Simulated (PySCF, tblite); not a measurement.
**C₄H₆BrFO₂: geometry, infrared bands and NMR shifts**

Aim: predict the infrared bands and NMR shifts of C₄H₆BrFO₂ (`CO[C@@H]1OC[C@]1(F)Br`).

Computed with tblite 0.8.0 and PySCF 2.14.0, with density-fitted response routines of our own, on a single molecule in the gas phase. Atoms are numbered from 0 throughout.

## (1) The starting structure

14 atoms, charge 0, multiplicity 1; geometry from: force field or distance geometry start.

Bonds of the start (Å): C0–O1 1.42, O1–C2 1.35, C2–O3 1.41, O3–C4 1.40, C4–C5 1.54, C5–F6 1.36, C5–Br7 1.92, C5–C2 1.52, C0–H8 1.11, C0–H9 1.12, C0–H10 1.11, C2–H11 1.11, C4–H12 1.09, C4–H13 1.09.

## (2) Geometry optimisation with GFN2-xTB

Job settings and geometry (Å):

```
{"job": {"kind": "relax", "xc": "GFN2-xTB", "basis": "xTB"}, "charge": 0, "multiplicity": 1}
C      2.173900    -0.451500     0.124700
O      0.903000    -0.973000     0.488000
C      0.014900     0.004100     0.209400
O     -0.882300     0.354900     1.245000
C     -1.662400     0.885400     0.210400
C     -1.245600    -0.380600    -0.557000
F     -1.201600    -0.269900    -1.915300
Br    -2.125900    -1.907600     0.194200
H      2.982800    -1.185500     0.326600
H      2.352200     0.497500     0.685900
H      2.114700    -0.220800    -0.960500
H      0.452700     0.927800    -0.226000
H     -1.152200     1.731400    -0.256000
H     -2.724900     0.987400     0.408400
```

On the command line:

```bash
$ OMP_NUM_THREADS=1 python probes_run.py task.json out
```

One launch serves the whole session: the jobs run in the order shown.

Standard output:

```text
step      E/eV     max force
  0    -775.25472    2.434
  1    -775.51420    1.329
  2    -775.66835    0.982
  3    -775.75645    0.853
  4    -775.84001    0.764
  5    -775.89755    0.737
  6    -775.95679    0.773
  7    -776.00402    0.626
  8    -776.04506    0.507
  9    -776.08247    0.547
 10    -776.12197    0.650
 11    -776.17479    0.630
 12    -776.23994    0.770
 13    -776.29391    0.789
 14    -776.33202    0.609
 15    -776.35940    0.399
 16    -776.38136    0.360
 17    -776.40332    0.457
 18    -776.42511    0.571
 19    -776.44096    0.441
 20    -776.45648    0.315
 21    -776.47904    0.315
 22    -776.49914    0.334
 23    -776.52060    0.402
 24    -776.53898    0.374
 25    -776.55357    0.321
 26    -776.55751    0.370
 27    -776.57279    0.261
 28    -776.57956    0.180
 29    -776.58487    0.189
 30    -776.58808    0.163
 31    -776.59053    0.109
 32    -776.59190    0.085
 33    -776.59289    0.082
 34    -776.59392    0.107
 35    -776.59528    0.141
 36    -776.59682    0.139
 37    -776.59819    0.082
 38    -776.59929    0.106
 39    -776.60043    0.125
 40    -776.60203    0.168
 41    -776.60472    0.246
 42    -776.60869    0.220
 43    -776.61311    0.201
 44    -776.61798    0.158
 45    -776.62433    0.225
 46    -776.62992    0.269
 47    -776.63725    0.193
 48    -776.64232    0.160
 49    -776.64669    0.153
 50    -776.64911    0.154
 51    -776.65289    0.116
 52    -776.65506    0.115
 53    -776.65719    0.130
 54    -776.65891    0.104
 55    -776.66065    0.079
 56    -776.66162    0.075
 57    -776.66220    0.063
 58    -776.66250    0.034
 59    -776.66268    0.033
 60    -776.66281    0.025
 61    -776.66292    0.025
 62    -776.66304    0.028
 63    -776.66319    0.037
 64    -776.66340    0.047
 65    -776.66373    0.055
 66    -776.66417    0.054
 67    -776.66466    0.047
 68    -776.66509    0.045
 69    -776.66543    0.045
 70    -776.66576    0.066
 71    -776.66617    0.074
 72    -776.66672    0.066
 73    -776.66733    0.059
 74    -776.66785    0.058
 75    -776.66827    0.054
 76    -776.66867    0.053
 77    -776.66921    0.076
 78    -776.66983    0.074
 79    -776.67001    0.081
 80    -776.67044    0.031
 81    -776.67055    0.028
 82    -776.67067    0.022
 83    -776.67071    0.017
 84    -776.67074    0.009
```

Along the way: (not every step is listed)

```
step  energy from step 0 (eV)  largest force (eV/Å)
   0                   0.0000                2.4340
   1                  -0.2595                1.3285
   2                  -0.4136                0.9816
   3                  -0.5017                0.8530
   4                  -0.5853                0.7636
   5                  -0.6428                0.7372
   6                  -0.7021                0.7735
   7                  -0.7493                0.6261
   8                  -0.7903                0.5066
  15                  -1.1047                0.3987
  22                  -1.2444                0.3340
  29                  -1.3302                0.1889
  36                  -1.3421                0.1387
  43                  -1.3584                0.2007
  50                  -1.3944                0.1542
  57                  -1.4075                0.0627
  64                  -1.4087                0.0474
  71                  -1.4114                0.0743
  78                  -1.4151                0.0744
  79                  -1.4153                0.0808
  80                  -1.4157                0.0314
  81                  -1.4158                0.0279
  82                  -1.4159                0.0225
  83                  -1.4160                0.0168
  84                  -1.4160                0.0091
```

Close pairs (by a distance rule), those that changed most:

```
  bond  before (Å)  after (Å)  change (Å)
 O3–C4       1.400      1.428      +0.028
 C0–H9       1.117      1.092      -0.025
 C0–H8       1.111      1.087      -0.024
 C2–O3       1.414      1.433      +0.019
 O1–C2       1.349      1.367      +0.017
C0–H10       1.111      1.095      -0.016
 C4–C5       1.538      1.526      -0.012
 C5–F6       1.364      1.354      -0.010
```

The end geometry stands in the next job.

## (3) Infrared spectrum with GFN2-xTB

Job settings and geometry (Å):

```
{"job": {"kind": "ir", "xc": "GFN2-xTB", "basis": "xTB"}, "charge": 0, "multiplicity": 1}
C      2.170052    -0.553092     0.447558
O      0.836157    -0.874577     0.090590
C      0.119761     0.174684    -0.412871
O     -0.282370     1.150361     0.556548
C     -1.669677     0.846995     0.408680
C     -1.348083    -0.191453    -0.662843
F     -1.807179     0.104223    -1.901657
Br    -1.810661    -2.018636    -0.272675
H      2.601820    -1.471920     0.835278
H      2.183239     0.224620     1.214457
H      2.730333    -0.213521    -0.429511
H      0.625454     0.660756    -1.265559
H     -2.240614     1.703225     0.040093
H     -2.108910     0.457864     1.329746
```

Standard output:

```text
mode    cm-1     km/mol
  1      70.4      4.37
  2      90.0      3.89
  3      99.1      0.24
  4     174.2      2.22
  5     253.5      4.44
  6     277.1      1.55
  7     288.5     16.47
  8     332.4     12.46
  9     419.5      4.57
 10     522.6     15.17
 11     569.1      6.95
 12     772.2     35.85
 13     908.6     18.12
 14     971.7     75.59
 15    1013.7     46.07
 16    1034.8     66.08
 17    1063.4     24.76
 18    1077.8     55.39
 19    1102.7     12.82
 20    1125.4     34.02
 21    1130.1      3.71
 22    1153.8    180.95
 23    1180.2     26.90
 24    1228.4      5.84
 25    1264.7     12.40
 26    1309.9     16.58
 27    1391.0      1.13
 28    1445.5      9.98
 29    1452.1      8.56
 30    1471.5      6.55
 31    2831.4     49.42
 32    2937.7     35.01
 33    2959.9     11.41
 34    2970.7     10.44
 35    2972.2     22.71
 36    3044.3      3.95
```

The strongest bands and the atoms that carry them (share of the mass-weighted mode):

```
cm⁻¹  km/mol                               atoms
 772    35.9  C5 28 %, O3 17 %, C2 16 %, F6 13 %
 972    75.6                    C2 39 %, O3 33 %
1014    46.1  C2 27 %, C0 23 %, O1 17 %, H8 17 %
1035    66.1           O3 28 %, C4 27 %, C5 14 %
1078    55.4                    C5 50 %, C4 10 %
1154   180.9           C5 38 %, C2 14 %, O1 13 %
2831    49.4                            H11 94 %
2938    35.0                            H10 91 %
```

## (4) Shielding tensors: PBE0/pcSseg-1

Settings changed since step 3:

```diff
@@ -1,2 +1,2 @@
-{"job": {"kind": "ir", "xc": "GFN2-xTB", "basis": "xTB"}, "charge": 0, "multiplicity": 1}
+{"job": {"kind": "nmr", "xc": "PBE0", "basis": "pcSseg-1"}, "charge": 0, "multiplicity": 1}
 C      2.170052    -0.553092     0.447558
```

Level: GIAO PBE0/pcSseg-1 NMR shielding, non-relativistic, gas phase.

Standard output:

```text
coarse grid: 58544 points
cycle   1  E = -2979.2287015833  dE =  1.238e-01  |g| = 1.114e+00  |ddm| = 3.418e+00
cycle   2  E = -2979.0301373356  dE =  1.986e-01  |g| = 1.435e+00  |ddm| = 1.618e+00
cycle   3  E = -2979.3701766467  dE = -3.400e-01  |g| = 2.284e-01  |ddm| = 1.145e+00
cycle   4  E = -2979.3780088759  dE = -7.832e-03  |g| = 5.826e-02  |ddm| = 1.589e-01
cycle   5  E = -2979.3783926253  dE = -3.837e-04  |g| = 2.008e-02  |ddm| = 5.613e-02
cycle   6  E = -2979.3784672096  dE = -7.458e-05  |g| = 4.602e-03  |ddm| = 1.734e-02
cycle   7  E = -2979.3784701353  dE = -2.926e-06  |g| = 1.324e-03  |ddm| = 4.637e-03
final grid: 124160 points
cycle   8  E = -2979.3784821009  dE =  4.245e-07  |g| = 2.060e-03  |ddm| = 3.554e-03
cycle   9  E = -2979.3784808269  dE =  1.274e-06  |g| = 3.319e-03  |ddm| = 4.844e-03
cycle  10  E = -2979.3784829667  dE = -2.140e-06  |g| = 2.137e-04  |ddm| = 2.850e-03
cycle  11  E = -2979.3784829758  dE = -9.104e-09  |g| = 2.640e-05  |ddm| = 1.809e-04
cycle  12  E = -2979.3784829759  dE = -1.073e-10  |g| = 8.757e-06  |ddm| = 2.734e-05
converged SCF energy = -2979.3784829759

GIAO shielding tensors (ppm)
atom      isotropic    diamagn.    paramagn.     s11        s22        s33       span
  0 C      130.395     243.725    -113.330     97.089    110.028    184.069     86.980
  1 O      248.247     396.891    -148.643    189.574    254.725    300.443    110.869
  2 C       74.053     242.383    -168.330     54.546     79.028     88.586     34.040
  3 O      272.057     397.222    -125.165    196.841    254.649    364.680    167.839
  4 C      100.589     246.225    -145.636     81.124     87.447    133.197     52.073
  5 C       65.522     245.220    -179.698     34.757     58.640    103.169     68.412
  6 F      297.396     470.592    -173.196    260.866    281.848    349.474     88.608
  7 Br    1980.677    3121.672   -1140.995   1260.306   1793.003   2888.722   1628.416
  8 H       27.723      27.803      -0.080     23.403     25.662     34.103     10.700
  9 H       27.821      28.726      -0.905     23.074     25.998     34.390     11.316
 10 H       28.347      28.164       0.183     24.384     25.651     35.008     10.624
 11 H       26.188      29.938      -3.751     23.432     26.342     28.788      5.356
 12 H       26.565      27.853      -1.288     23.647     26.044     30.005      6.358
 13 H       26.838      28.641      -1.804     23.193     26.911     30.410      7.217
```

Wall time 57 s (1 thread of Arm Neoverse N1, shared host); peak memory 0.77 GiB.

The references, computed at this level on geometries of the same kind, shield at (ppm): ¹H TMS 31.72, ¹³C TMS 186.9, ¹⁹F CFCl3 170.9, ¹⁷O H2O 336.1, ⁷⁹Br HBr 2622. Their shielding less the atom's gives the shift. The references are single molecules in the gas phase, so shifts against H2O, NH3, PH3, H3PO4 or CFCl3 are not on the usual liquid scales and can be off by tens of ppm. Atoms listed in one row are averaged.

```
      atoms                                      environment  σ (ppm)  δ (ppm)  δ scaled to CDCl3
         C5  fully substituted sp3 carbon bonded to Br and F     65.5    121.4              101.7
         C2                   sp3 carbon bearing two oxygens     74.1    112.9              108.2
         C4                              sp3 CH2 bonded to O    100.6     86.3               82.3
         C0                        methyl carbon bonded to O    130.4     56.5               53.3
        H11    hydrogen on an sp3 carbon bearing two oxygens    26.19     5.53               5.32
        H12               hydrogen on an sp3 CH2 bonded to O    26.57     5.15               4.96
        H13               hydrogen on an sp3 CH2 bonded to O    26.84     4.88               4.71
H8, H9, H10          hydrogen on a methyl carbon bonded to O    27.96     3.75               3.64
         O1                                     ether oxygen    248.2     87.8                  –
         O3                                     ether oxygen    272.1     64.0                  –
         F6                        fluorine on an sp3 carbon    297.4   -126.4                  –
        Br7                              bromine bonded to C     1981      641                  –
```

The scaled column applies a straight-line fit of computed shieldings to shifts measured in CDCl3, with any fitted terms for Cl, Br or S neighbours, and one for carbons that bear F (root-mean-square error 0.16 ppm for H, 1.9 ppm for C).

The run also stored atomic charges by several schemes (e):

```
atoms  Mulliken    IAO  Hirshfeld  ESP fit
   C0     -0.03  -0.21      -0.03    -0.24
   O1     -0.48  -0.37      -0.14    -0.37
   C2      0.46   0.25       0.09     0.78
   O3     -0.50  -0.43      -0.17    -0.56
   C4      0.20  -0.07      -0.01     0.43
   C5     -0.03   0.23       0.10    -0.36
   F6     -0.27  -0.28      -0.09    -0.09
  Br7     -0.07  -0.02      -0.04    -0.02
```

Mayer bond orders: C0–O1 0.90, O1–C2 1.03, C2–O3 0.94, O3–C4 0.93, C4–C5 0.95, C5–F6 0.92, C5–Br7 1.04, C5–C2 0.89.

Ring of atoms C2, O3, C4, C5: NICS(0) -2.0, NICS(1) -0.3, NICS(1)zz 2.9 ppm (means of both faces).

## (5) What came out

```
                                                              quantity                         value
                             strongest single infrared mode (GFN2-xTB)         1154 cm⁻¹, 181 km/mol
                                          zero-point energy (GFN2-xTB)                 61.3 kcal/mol
                                ¹³C shifts against TMS (PBE0/pcSseg-1)  121.4, 112.9, 86.3, 56.5 ppm
¹H shifts against TMS (PBE0/pcSseg-1, means over atoms taken as alike)    5.53, 5.15, 4.88, 3.75 ppm
                                ¹⁷O shifts against H2O (PBE0/pcSseg-1)                87.8, 64.0 ppm
                              ¹⁹F shifts against CFCl3 (PBE0/pcSseg-1)                    -126.4 ppm
                               ⁷⁹Br shifts against HBr (PBE0/pcSseg-1)                       641 ppm
```

**Reading.** Over 84 steps the energy fell by 1.416 eV; of the close pairs, O3–C4 changed most, 1.400 to 1.428 Å. All 36 modes are real, so the xTB geometry is a minimum. The strongest single mode, at 1154 cm⁻¹, has its largest shares on C5, C2 and O1 (the list is cut at 3 atoms). Unscaled tight-binding wavenumbers are off by several per cent, some by more. Its intensities can rank the bands wrongly. C5 stands next to heavy halogen, whose spin-orbit shielding this run leaves out, so the computed shift lies too far downfield, most of all for carbon beside Br or I. H11 (hydrogen on an sp3 carbon bearing two oxygens) lies farthest downfield among hydrogen, at 5.53 ppm; its carbon carries O, which withdraws density. At PBE0/pcSseg-1: The widest tensor belongs to Br7: span 1628 ppm, with a paramagnetic part of -1141 ppm. Spin-orbit coupling is left out, which matters for shieldings and couplings at and beside the heavy atoms.
